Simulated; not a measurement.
# MoSe: magnetic states

This session on MoSe sets out to find which magnetic order is lowest.

Method: DFT PBE+U, scalar-relativistic, plane waves, PAW.

### 1 The starting structure

Symmetry: Fm-3m, No. 225, cubic system. Conventional cell: a = 5.728 Å, b = 5.728 Å, c = 5.728 Å, α = 90.00°, β = 90.00°, γ = 90.00°. Around Mo (site symmetry m-3m) lie 6 Se at 2.86 Å. Se (site symmetry m-3m) has 6 Mo at 2.86 Å in its first shell of neighbours.

Structure file:

```cif
data_structure
_symmetry_space_group_name_H-M 'Fm-3m'
_symmetry_Int_Tables_number 225
_cell_length_a 5.7278
_cell_length_b 5.7278
_cell_length_c 5.7278
_cell_angle_alpha 90.000
_cell_angle_beta 90.000
_cell_angle_gamma 90.000
_cell_volume 187.92
loop_
_atom_site_label
_atom_site_type_symbol
_atom_site_symmetry_multiplicity
_atom_site_Wyckoff_symbol
_atom_site_fract_x
_atom_site_fract_y
_atom_site_fract_z
_atom_site_occupancy
Mo1 Mo 4 a 0.00000 0.00000 0.00000 1
Se1 Se 4 b 0.50000 0.00000 0.00000 1
```

It is the result of an earlier relaxation at this level (volume 23.49 Å³/atom; gap on the mesh: none (metal), site moments up to 3.4 μB).

The structure is invented: a known structure type filled with these elements, not a reported compound.

### 2 Relaxation, start: no spin polarisation

Contents of input.yaml:

```yaml
crystal:
  lattice:
    - [0.0, 2.8639245983, 2.8639245983]
    - [2.8639245983, 0.0, 2.8639245983]
    - [2.8639245983, 2.8639245983, 0.0]
  atoms:
    - { symbol: Mo, position: [0.0, 0.0, 0.0] }
    - { symbol: Se, position: [0.5, 0.5, 0.5] }
basis:
  ecutwfc: 420
kpoints:
  mp_grid: { grid: [12, 12, 12] }
hamiltonian:
  xc: pbe
  hubbard: { sites: [{ species: Mo, l: d, u_eff: 4.38 }] }
scf:
  occupations: { method: gaussian, width: 0.1 }
output:
  forces: true
  stress: true
  eigenvalues: true
relax:
  adjacent_minimum: "off"
  f_tol: 0.01
  max_steps: 60
  cell: { stress_tol: 0.05 }
```

Run with:

```bash
dft run input.yaml --threads 1 --pin off --max-ram 2560MiB --backend cpu --events-out ev --progress --plain --runs-dir out
```

Standard output:

```text
Warning: RAYON_NUM_THREADS=1 ignored (pool sized by the plan → 1); use --threads N
Mo: projections on atomic orbitals take those of the free atom [Ar 3d10] 4s2 4p6 4d5 5s1, of charge +0.00 (hamiltonian.pseudopotentials.projection_atoms); the dataset's partial waves leave at most 6.0e-6 of an orbital's norm unspanned inside its sphere
Se: projections on atomic orbitals take those of the free atom [Ar] 3d10 4s2 4p4, of charge +0.00 (hamiltonian.pseudopotentials.projection_atoms); the dataset's partial waves leave at most 2.3e-6 of an orbital's norm unspanned inside its sphere
Engine: dft, x86_64-unknown-linux-gnu
Pseudopotentials: kind: paw
Pseudopotential: Mo, paw, valence charge 14, recommended cutoff 420 eV (normal), Mo.paw
Pseudopotential: Se, paw, valence charge 16, recommended cutoff 420 eV (normal), Se.paw
Functional definition: PBE
  parameter kappa = 0.804
  parameter beta = 0.06672455060314922
  exchange = pbe_x(kappa = kappa, mu = beta*pi^2/3)
  correlation = pbe_c(beta = beta)
Crystal: 2 atoms, lattice volume = 46.980 Å³
Basis set: ecut = 420 eV, 941 PW (Γ), exchange–correlation on 60×60×60 points (8 copies of the dense FFT grid, shifted against one another)
Bands: 19, of which v1, the nominal top of the filled ones, is band 15 counted from 1 (14 counted from 0)
Symmetry: 48 space group operations
Space group: Fm-3m (ITA 225), of the structure as read, at distance tolerance 3.6e-5 Å
k-points: 72 of 1728
Non-local potential: Mo, projectors of the file, l = 0: 3, l = 1: 2, l = 2: 2, l = 3: 1
Non-local potential: Se, projectors of the file, l = 0: 2, l = 1: 2, l = 2: 3, l = 3: 1
PAW form: soft (Blöchl's): semilocal exchange-correlation on the pseudo side does not see the compensation charge
PAW one-centre angular grid: Mo, 590 points (default); XC on 64 Gauss nodes
PAW one-centre angular grid: Se, 590 points (default); XC on 64 Gauss nodes
Initial density: superposition of atomic densities (chi_scale 0.1, normalization cell, long waves kept (reshape's long-wave potential 0.00 eV rms))
Initial wavefunctions: pseudopotential atomic-orbital guess
Functional: x = pbe(κ = 0.804, μ = 0.2195149727645171), c = pbe(β = 0.06672455060314922)
iter 1 solved again at ethr=1.84e-3 eV; its pass at ethr=3.10e-3 eV (dr2=5.52e-1 eV) is discarded
SCF iter   1: F=—  HF=-10417.704894 eV  |F-HF|=—  |Δ(HF+E_count)|=         —  Δρ=3.28e-2  dr2=5.51e-1  ethr=1.84e-3  ⟨swp⟩=1.0  Hψ=7685  notcnv=0
preconditioner: auto → Kerker (q_TF=auto, 2.532 Å⁻¹)  [metal: Δε(μ)=0.010 eV  Ē_g=6.323 eV  σ=0.100 eV  W_gap=0.06  n_scr=14 (ndim 8)  ℏωp=18.8 eV  f_vac=0.000  D(μ)=4.83/eV (n_scr^D=58)]
SCF iter   2: F=—  HF=-10417.750152 eV  |F-HF|=—  |Δ(HF+E_count)|=   4.53e-2  Δρ=2.53e-2  dr2=1.57e-1  ethr=1.84e-3  ⟨swp⟩=2.0  Hψ=1800  notcnv=0
SCF iter   3: F=—  HF=-10418.119046 eV  |F-HF|=—  |Δ(HF+E_count)|=   3.69e-1  Δρ=2.08e-2  dr2=6.71e-2  ethr=5.23e-4  ⟨swp⟩=2.0  Hψ=2153  notcnv=0  defer=2
SCF iter   4: F=—  HF=-10418.306000 eV  |F-HF|=—  |Δ(HF+E_count)|=   1.87e-1  Δρ=5.86e-3  dr2=9.02e-3  ethr=2.24e-4  ⟨swp⟩=2.0  Hψ=1881  notcnv=0
SCF iter   5: F=—  HF=-10418.308470 eV  |F-HF|=—  |Δ(HF+E_count)|=   2.47e-3  Δρ=2.38e-3  dr2=1.56e-3  ethr=3.01e-5  ⟨swp⟩=2.0  Hψ=2291  notcnv=0
SCF iter   6: F=—  HF=-10418.309067 eV  |F-HF|=—  |Δ(HF+E_count)|=   5.97e-4  Δρ=1.05e-3  dr2=3.51e-4  ethr=5.19e-6  ⟨swp⟩=2.0  Hψ=2313  notcnv=0
SCF iter   7: F=—  HF=-10418.309204 eV  |F-HF|=—  |Δ(HF+E_count)|=   1.36e-4  Δρ=4.75e-4  dr2=5.21e-5  ethr=1.17e-6  ⟨swp⟩=2.0  Hψ=2293  notcnv=0
SCF iter   8: F=—  HF=-10418.309291 eV  |F-HF|=—  |Δ(HF+E_count)|=   8.79e-5  Δρ=1.39e-4  dr2=1.66e-5  ethr=1.74e-7  ⟨swp⟩=2.0  Hψ=1772  notcnv=0
SCF iter   9: F=—  HF=-10418.309290 eV  |F-HF|=—  |Δ(HF+E_count)|=   1.50e-6  Δρ=2.70e-5  dr2=5.43e-7  ethr=5.55e-8  ⟨swp⟩=2.0  Hψ=1557  notcnv=0
SCF iter  10: F=-10418.309290 eV  HF=-10418.309290 eV  |F-HF|=6.55e-9  |Δ(HF+E_count)|=   2.68e-7  Δρ=7.20e-6  dr2=2.97e-8  ethr=3.33e-10  ⟨swp⟩=4.9  Hψ=5264  notcnv=0
SCF 1 converged in 10 iterations: F = -10418.309290 eV  dr2 = 2.97e-8
relax step   1: F+E_penalty+E_count = -10418.30929023 eV  Δ(F+E_penalty+E_count) = +0.000e0 eV  max|allowed force component| = 8.546e-31 eV/Å  Δτ_max = 0.0000 Å  P = -14.651 GPa  Ω = 46.980 Å³  (10 SCF iters, dr2 threshold 1.00e-7 eV, accepted)
Crystal: 2 atoms, lattice volume = 40.439 Å³
Basis set: ecut = 420 eV, 749 PW (Γ), exchange–correlation on 60×60×60 points (8 copies of the dense FFT grid, shifted against one another)
Initial density: handed on by an earlier stage of this run
Initial wavefunctions: those handed on with the density
iter 1 solved again at ethr=1.48e-5 eV; its pass at ethr=3.10e-3 eV (dr2=4.45e-3 eV) is discarded
SCF iter   1: F=—  HF=-10418.775803 eV  |F-HF|=—  |Δ(HF+E_count)|=         —  Δρ=5.78e-3  dr2=4.37e-3  ethr=1.48e-5  ⟨swp⟩=2.0  Hψ=7917  notcnv=0
preconditioner: auto → Kerker (q_TF=auto, 2.596 Å⁻¹)  [metal: Δε(μ)=0.014 eV  Ē_g=7.329 eV  σ=0.100 eV  W_gap=0.08  n_scr=14 (ndim 8)  ℏωp=20.2 eV  f_vac=0.000  D(μ)=4.93/eV (n_scr^D=64)]
SCF iter   2: F=—  HF=-10418.787646 eV  |F-HF|=—  |Δ(HF+E_count)|=   1.18e-2  Δρ=3.56e-3  dr2=2.61e-3  ethr=1.46e-5  ⟨swp⟩=1.0  Hψ=1369  notcnv=0
SCF iter   3: F=—  HF=-10418.793649 eV  |F-HF|=—  |Δ(HF+E_count)|=   6.00e-3  Δρ=8.48e-4  dr2=1.53e-4  ethr=8.71e-6  ⟨swp⟩=2.0  Hψ=1991  notcnv=0
SCF iter   4: F=—  HF=-10418.793669 eV  |F-HF|=—  |Δ(HF+E_count)|=   2.03e-5  Δρ=3.69e-4  dr2=2.64e-5  ethr=5.09e-7  ⟨swp⟩=2.0  Hψ=2388  notcnv=0
SCF iter   5: F=—  HF=-10418.793681 eV  |F-HF|=—  |Δ(HF+E_count)|=   1.13e-5  Δρ=8.10e-5  dr2=1.26e-6  ethr=8.80e-8  ⟨swp⟩=2.0  Hψ=2382  notcnv=0
SCF iter   6: F=—  HF=-10418.793678 eV  |F-HF|=—  |Δ(HF+E_count)|=   2.27e-6  Δρ=3.08e-5  dr2=2.06e-7  ethr=6.67e-10  ⟨swp⟩=5.1  Hψ=5938  notcnv=0
SCF iter   7: F=-10418.793678 eV  HF=-10418.793678 eV  |F-HF|=2.45e-9  |Δ(HF+E_count)|=   1.03e-7  Δρ=4.89e-6  dr2=9.09e-9  ethr=6.67e-10  ⟨swp⟩=4.0  Hψ=4076  notcnv=0
SCF 2 converged in 7 iterations: F = -10418.793678 eV  dr2 = 9.09e-9
relax step   2: F+E_penalty+E_count = -10418.79367849 eV  Δ(F+E_penalty+E_count) = -4.844e-1 eV  max|allowed force component| = 1.019e-30 eV/Å  Δτ_max = 0.0000 Å  P = -7.770 GPa  Ω = 40.439 Å³  energy of the carried Pulay correction = +7.425e-4 eV  (7 SCF iters, dr2 threshold 2.00e-7 eV, accepted)
Crystal: 2 atoms, lattice volume = 34.969 Å³
Basis set: ecut = 420 eV, 701 PW (Γ), exchange–correlation on 60×60×60 points (8 copies of the dense FFT grid, shifted against one another)
iter 1 solved again at ethr=1.71e-5 eV; its pass at ethr=3.10e-3 eV (dr2=5.14e-3 eV) is discarded
SCF iter   1: F=—  HF=-10418.818469 eV  |F-HF|=—  |Δ(HF+E_count)|=         —  Δρ=6.02e-3  dr2=4.77e-3  ethr=1.71e-5  ⟨swp⟩=2.0  Hψ=8081  notcnv=0
preconditioner: auto → Kerker (q_TF=auto, 2.659 Å⁻¹)  [metal: Δε(μ)=0.005 eV  Ē_g=8.153 eV  σ=0.100 eV  W_gap=0.03  n_scr=14 (ndim 8)  ℏωp=21.8 eV  f_vac=0.000  D(μ)=3.43/eV (n_scr^D=58)]
SCF iter   2: F=—  HF=-10418.833309 eV  |F-HF|=—  |Δ(HF+E_count)|=   1.48e-2  Δρ=4.25e-3  dr2=3.49e-3  ethr=1.59e-5  ⟨swp⟩=1.0  Hψ=1368  notcnv=0
SCF iter   3: F=—  HF=-10418.842942 eV  |F-HF|=—  |Δ(HF+E_count)|=   9.63e-3  Δρ=1.50e-3  dr2=3.35e-4  ethr=1.16e-5  ⟨swp⟩=2.9  Hψ=2605  notcnv=0
SCF iter   4: F=—  HF=-10418.843047 eV  |F-HF|=—  |Δ(HF+E_count)|=   1.04e-4  Δρ=6.93e-4  dr2=7.24e-5  ethr=1.12e-6  ⟨swp⟩=2.0  Hψ=2419  notcnv=0
SCF iter   5: F=—  HF=-10418.843074 eV  |F-HF|=—  |Δ(HF+E_count)|=   2.74e-5  Δρ=2.76e-4  dr2=1.81e-5  ethr=2.41e-7  ⟨swp⟩=2.0  Hψ=2264  notcnv=0
SCF iter   6: F=—  HF=-10418.843078 eV  |F-HF|=—  |Δ(HF+E_count)|=   3.89e-6  Δρ=7.24e-5  dr2=1.23e-6  ethr=6.04e-8  ⟨swp⟩=2.7  Hψ=2160  notcnv=0
SCF iter   7: F=-10418.843078 eV  HF=-10418.843078 eV  |F-HF|=1.17e-8  |Δ(HF+E_count)|=   1.49e-7  Δρ=1.15e-5  dr2=5.42e-8  ethr=6.67e-10  ⟨swp⟩=3.0  Hψ=5130  notcnv=0
SCF 3 converged in 7 iterations: F = -10418.843078 eV  dr2 = 5.42e-8
relax step   3: F+E_penalty+E_count = -10418.84307818 eV  Δ(F+E_penalty+E_count) = -4.940e-2 eV  max|allowed force component| = 1.315e-31 eV/Å  Δτ_max = 0.0000 Å  P = +6.791 GPa  Ω = 34.969 Å³  energy of the carried Pulay correction = +1.455e-3 eV  (7 SCF iters, dr2 threshold 2.00e-7 eV, accepted)
Crystal: 2 atoms, lattice volume = 37.323 Å³
Basis set: ecut = 420 eV, 725 PW (Γ), exchange–correlation on 60×60×60 points (8 copies of the dense FFT grid, shifted against one another)
iter 1 solved again at ethr=5.87e-6 eV; its pass at ethr=3.10e-3 eV (dr2=1.76e-3 eV) is discarded
SCF iter   1: F=—  HF=-10418.876507 eV  |F-HF|=—  |Δ(HF+E_count)|=         —  Δρ=3.10e-3  dr2=1.73e-3  ethr=5.87e-6  ⟨swp⟩=1.4  Hψ=8372  notcnv=0
preconditioner: auto → Kerker (q_TF=auto, 2.631 Å⁻¹)  [metal: Δε(μ)=0.021 eV  Ē_g=7.717 eV  σ=0.100 eV  W_gap=0.12  n_scr=14 (ndim 8)  ℏωp=21.1 eV  f_vac=0.000  D(μ)=3.69/eV (n_scr^D=58)]
SCF iter   2: F=—  HF=-10418.880259 eV  |F-HF|=—  |Δ(HF+E_count)|=   3.75e-3  Δρ=2.29e-3  dr2=1.11e-3  ethr=5.76e-6  ⟨swp⟩=1.0  Hψ=1370  notcnv=0
SCF iter   3: F=—  HF=-10418.882889 eV  |F-HF|=—  |Δ(HF+E_count)|=   2.63e-3  Δρ=7.18e-4  dr2=1.00e-4  ethr=3.69e-6  ⟨swp⟩=2.0  Hψ=1816  notcnv=0
SCF iter   4: F=—  HF=-10418.882925 eV  |F-HF|=—  |Δ(HF+E_count)|=   3.64e-5  Δρ=2.98e-4  dr2=2.28e-5  ethr=3.34e-7  ⟨swp⟩=2.0  Hψ=2401  notcnv=0
SCF iter   5: F=—  HF=-10418.882922 eV  |F-HF|=—  |Δ(HF+E_count)|=   2.67e-6  Δρ=1.26e-4  dr2=5.50e-6  ethr=7.61e-8  ⟨swp⟩=2.0  Hψ=2212  notcnv=0
SCF iter   6: F=—  HF=-10418.882923 eV  |F-HF|=—  |Δ(HF+E_count)|=   6.07e-7  Δρ=2.87e-5  dr2=2.50e-7  ethr=1.83e-8  ⟨swp⟩=2.0  Hψ=1567  notcnv=0
SCF iter   7: F=-10418.882923 eV  HF=-10418.882923 eV  |F-HF|=1.38e-9  |Δ(HF+E_count)|=   6.91e-9  Δρ=5.70e-6  dr2=1.64e-8  ethr=6.67e-10  ⟨swp⟩=4.0  Hψ=4203  notcnv=0
SCF 4 converged in 7 iterations: F = -10418.882923 eV  dr2 = 1.64e-8
relax step   4: F+E_penalty+E_count = -10418.88292295 eV  Δ(F+E_penalty+E_count) = -3.984e-2 eV  max|allowed force component| = 8.152e-30 eV/Å  Δτ_max = 0.0000 Å  P = -0.842 GPa  Ω = 37.323 Å³  energy of the carried Pulay correction = +1.137e-3 eV  (7 SCF iters, dr2 threshold 2.00e-7 eV, accepted)
Crystal: 2 atoms, lattice volume = 37.027 Å³
iter 1 solved again at ethr=6.88e-8 eV; its pass at ethr=3.10e-3 eV (dr2=2.06e-5 eV) is discarded
SCF iter   1: F=—  HF=-10418.883681 eV  |F-HF|=—  |Δ(HF+E_count)|=         —  Δρ=3.58e-4  dr2=1.96e-5  ethr=6.88e-8  ⟨swp⟩=3.0  Hψ=7703  notcnv=0
preconditioner: auto → Kerker (q_TF=auto, 2.634 Å⁻¹)  [metal: Δε(μ)=0.015 eV  Ē_g=7.782 eV  σ=0.100 eV  W_gap=0.08  n_scr=14 (ndim 8)  ℏωp=21.1 eV  f_vac=0.000  D(μ)=3.71/eV (n_scr^D=58)]
SCF iter   2: F=—  HF=-10418.883734 eV  |F-HF|=—  |Δ(HF+E_count)|=   5.31e-5  Δρ=2.59e-4  dr2=1.35e-5  ethr=6.52e-8  ⟨swp⟩=1.0  Hψ=1368  notcnv=0
SCF iter   3: F=—  HF=-10418.883770 eV  |F-HF|=—  |Δ(HF+E_count)|=   3.55e-5  Δρ=8.51e-5  dr2=1.32e-6  ethr=4.49e-8  ⟨swp⟩=2.0  Hψ=1842  notcnv=0
SCF iter   4: F=—  HF=-10418.883770 eV  |F-HF|=—  |Δ(HF+E_count)|=   4.09e-7  Δρ=3.57e-5  dr2=2.40e-7  ethr=4.39e-9  ⟨swp⟩=2.0  Hψ=2390  notcnv=0
SCF iter   5: F=-10418.883770 eV  HF=-10418.883770 eV  |F-HF|=2.00e-8  |Δ(HF+E_count)|=   3.83e-8  Δρ=1.51e-5  dr2=6.77e-8  ethr=6.67e-10  ⟨swp⟩=4.2  Hψ=4693  notcnv=0
SCF 5 converged in 5 iterations: F = -10418.883770 eV  dr2 = 6.77e-8
relax step   5: F+E_penalty+E_count = -10418.88377002 eV  Δ(F+E_penalty+E_count) = -8.471e-4 eV  max|allowed force component| = 1.643e-30 eV/Å  Δτ_max = 0.0000 Å  P = -0.028 GPa  Ω = 37.027 Å³  energy of the carried Pulay correction = +1.176e-3 eV  (5 SCF iters, dr2 threshold 2.00e-7 eV, accepted)
Basis set: ecut = 420 eV, 725 PW (Γ), exchange–correlation on 54×54×54 points (8 copies of the dense FFT grid, shifted against one another)
Initial wavefunctions: pseudopotential atomic-orbital guess (no wavefunctions were taken with the density)
iter 1 solved again at ethr=1.63e-8 eV; its pass at ethr=3.10e-3 eV (dr2=4.89e-6 eV) is discarded
SCF iter   1: F=—  HF=-10418.882569 eV  |F-HF|=—  |Δ(HF+E_count)|=         —  Δρ=2.98e-4  dr2=3.98e-6  ethr=1.63e-8  ⟨swp⟩=3.5  Hψ=10223  notcnv=0
preconditioner: auto → Kerker (q_TF=auto, 2.634 Å⁻¹)  [metal: Δε(μ)=0.018 eV  Ē_g=7.780 eV  σ=0.100 eV  W_gap=0.10  n_scr=14 (ndim 8)  ℏωp=21.1 eV  f_vac=0.000  D(μ)=3.71/eV (n_scr^D=58)]
SCF iter   2: F=—  HF=-10418.882571 eV  |F-HF|=—  |Δ(HF+E_count)|=   2.00e-6  Δρ=1.58e-4  dr2=1.17e-6  ethr=1.33e-8  ⟨swp⟩=2.6  Hψ=2416  notcnv=0
SCF iter   3: F=—  HF=-10418.882572 eV  |F-HF|=—  |Δ(HF+E_count)|=   1.47e-6  Δρ=3.26e-5  dr2=5.90e-8  ethr=3.91e-9  ⟨swp⟩=2.5  Hψ=2340  notcnv=0
SCF iter   4: F=—  HF=-10418.882572 eV  |F-HF|=—  |Δ(HF+E_count)|=   6.00e-8  Δρ=4.87e-6  dr2=5.35e-9  ethr=1.97e-10  ⟨swp⟩=2.0  Hψ=2460  notcnv=0
SCF iter   5: F=—  HF=-10418.882572 eV  |F-HF|=—  |Δ(HF+E_count)|=   1.15e-9  Δρ=2.00e-6  dr2=9.28e-10  ethr=1.78e-11  ⟨swp⟩=2.4  Hψ=2183  notcnv=0
SCF iter   6: F=—  HF=-10418.882572 eV  |F-HF|=—  |Δ(HF+E_count)|=  1.75e-10  Δρ=3.07e-7  dr2=2.68e-11  ethr=3.09e-12  ⟨swp⟩=2.2  Hψ=1979  notcnv=0
SCF iter   7: F=-10418.882572 eV  HF=-10418.882572 eV  |F-HF|=1.82e-12  |Δ(HF+E_count)|=  9.09e-12  Δρ=7.30e-8  dr2=1.97e-12  ethr=1.00e-12  ⟨swp⟩=5.0  Hψ=5375  notcnv=0
SCF 6 converged in 7 iterations: F = -10418.882572 eV  dr2 = 1.97e-12
relax step   6: F+E_penalty+E_count = -10418.88257247 eV  Δ(F+E_penalty+E_count) = +1.198e-3 eV  max|allowed force component| = 1.479e-30 eV/Å  Δτ_max = 0.0000 Å  P = -0.031 GPa  Ω = 37.027 Å³  stress off target by 3.13e-2 GPa  SCF on the basis re-selected at this cell (its energy is not comparable with the rows above)  (7 SCF iters)
basis re-selected at this cell: Δ(F+E_penalty+E_count) = +1.198e-3 eV, ΔP = -0.003 GPa vs the last step (what re-selecting the basis moved, of the pressure what is left beyond the Pulay correction that the steps carried, after the strain that the cell walked since its last selection, with what the two solves' SCF thresholds leave and, on support functions, any second-order correction that the steps lacked; it is no measure of the basis error at this ecutwfc). The dense FFT grid was sized anew with the basis: this SCF ran on 27×27×27 points, the steps before it on 30×30×30, so part of this shift can come from that change (see relax.cell in the input reference). This SCF's stress stands 3.13e-2 GPa from its target on what of the cell is left free (relax.cell.stress_tol is 5.00e-2 GPa) and its largest allowed force component is 1.48e-30 eV/Å (relax.f_tol is 1.00e-2 eV/Å): within both
SCF converged after 7 iterations
Free energy (F): -10418.882572 eV
Harris-Foulkes:  -10418.882572 eV  (|F-HF|=1.82e-12)
Internal energy: -10418.864047 eV  (E = F + TS)
E sigma→0 (E₀):  -10418.873310 eV
Entropy (-TS):   -0.018526 eV (-9.263 meV/atom)
Fermi energy:    15.230456 eV
--- Per-component energies (eV) ---
  E_band       = -418.468287
  E_kinetic    = 561.912943
  E_local      = -3026.262096  (includes V_loc(G=0)·N_el)
  E_nonlocal   = -448.992979
  E_hartree    = 1375.323372
  E_xc         = -286.858329
  E_vxc        = -326.179868  (∫ρ·V_xc dr)
  E_hubbard    = 4.553607  (on-site DFT+U / exact-exchange correction)
  E_vhub       = -2.704417  (the Hubbard potential's part of the band-sum identity)
  E_paw        = -5114.136236  (= ΣΔE_a)
  E_vpaw       = 73.111984  (= ΣTr[D̂ρ^β])
  E_aug_tail   = -0.000548  (compensation charges beyond the density's cutoff)
  E_ewald      = -3484.403781
  E_smearing   = -0.018526  (= −TS)
  E_closure    = -0.000000  (closes the sum)
  Σ components = -10418.882572   (vs F -10418.882572, Δ=0.00e0)
--- Forces (eV/Å), atoms counted from 1 ---
  atom   1  Mo     0.00000000    -0.00000000    -0.00000000
  atom   2  Se    -0.00000000     0.00000000     0.00000000
  max |Σ_I F_I| component: 2.04e-30 eV/Å
--- Stress (GPa, compression-positive) ---
       -0.031341      -0.000000      -0.000000
       -0.000000      -0.031341      -0.000000
       -0.000000      -0.000000      -0.031341
  P = ⅓ Tr σ = -0.0313 GPa (-0.313 kbar)
--- Band table (eV; the first three rows and the last of 72) ---
  k-point 0: bands = ["-45.4976", "-33.2375", "-33.2375", "-33.2226", "-33.2226", "-33.2226", "-19.5962", "-19.5962", "-19.5962", "0.0989", "13.0817", "13.0817", "13.0817", "13.5447", "13.5447", "13.5447", "15.1979", "15.1979", "18.2172"]
  k-point 1: bands = ["-45.4972", "-33.2376", "-33.2376", "-33.2226", "-33.2226", "-33.2226", "-19.6029", "-19.5966", "-19.5966", "0.1769", "12.3469", "12.7940", "12.7940", "13.5037", "13.5037", "13.8503", "15.7385", "15.7385", "18.7254"]
  k-point 2: bands = ["-45.4962", "-33.2378", "-33.2378", "-33.2225", "-33.2224", "-33.2224", "-19.6213", "-19.5979", "-19.5979", "0.3999", "11.1634", "12.1496", "12.1496", "13.7025", "13.7025", "14.1213", "16.7970", "16.7970", "19.7990"]
  k-point 71: bands = ["-45.4895", "-33.2381", "-33.2372", "-33.2221", "-33.2221", "-33.2212", "-19.6553", "-19.6553", "-19.6291", "1.5778", "10.0194", "10.0194", "10.4533", "14.6758", "14.6758", "15.3687", "16.8705", "17.3248", "23.0853"]
Occupation matrices written to <dir>
--- Relaxed structure (5 steps of the walk, 5 accepted, 1 SCFs on fresh bases) ---
  F+E_penalty+E_count = -10418.88257247 eV   max|allowed force component| = 1.479e-30 eV/Å   (the final SCF, on the basis selected at the relaxed cell)
  cell:  # Å, volume = 37.0275 Å³
    - [-4.2418972134531895e-33, 2.6454401959529115, 2.6454401959529115]
    - [2.6454401959529115, -4.8867802442313146e-33, 2.6454401959529115]
    - [2.6454401959529115, 2.6454401959529115, 5.270525446526375e-34]
  atoms:
    - { symbol: Mo, position: [1.1558237580270776e-35, -9.806989462045656e-36, -1.1908487203915607e-35] }
    - { symbol: Se, position: [0.5, 0.5, 0.5] }
```

Run time: 58 s. Hardware: 1 thread of Intel Xeon at 2.50GHz (Skylake/Cascade Lake), shared host; peak memory 0.47 GiB.

Step by step:

```
step  energy from step 1 (eV/cell)  largest force component (eV/Å)  pressure (GPa)  volume (Å³)
   1                        0.0000                          0.0000          -14.65        46.98
   2                       -0.4844                          0.0000           -7.77        40.44
   3                       -0.5338                          0.0000            6.79        34.97
   4                       -0.5736                          0.0000           -0.84        37.32
   5                       -0.5745                          0.0000           -0.03        37.03
   6                       -0.5733                          0.0000           -0.03        37.03
```

Step 1 is the start. Step 6 repeats the geometry before it on a plane-wave basis chosen anew for that cell, so its energy need not be comparable with the rows above.

Lengths and angles in the start's conventional setting:

|  | before | after | change |
| --- | --- | --- | --- |
| a (Å) | 5.728 | 5.291 | -7.6 % |
| b (Å) | 5.728 | 5.291 | -7.6 % |
| c (Å) | 5.728 | 5.291 | -7.6 % |
| volume (Å³/atom) | 23.49 | 18.51 | -21.2 % |
| shortest distance (Å) | 2.864 | 2.645 | -7.6 % |
| space group (0.01 Å) | Fm-3m | Fm-3m | same |

The run keeps the 48 symmetry operations of the start, so it could not have lowered the symmetry.

Result: -5209.4367 eV/atom at zero smearing, volume 18.51 Å³/atom and no gap on the mesh. The log warns that the count of filled bands differs between k-points.

[end of part 1 of 3]
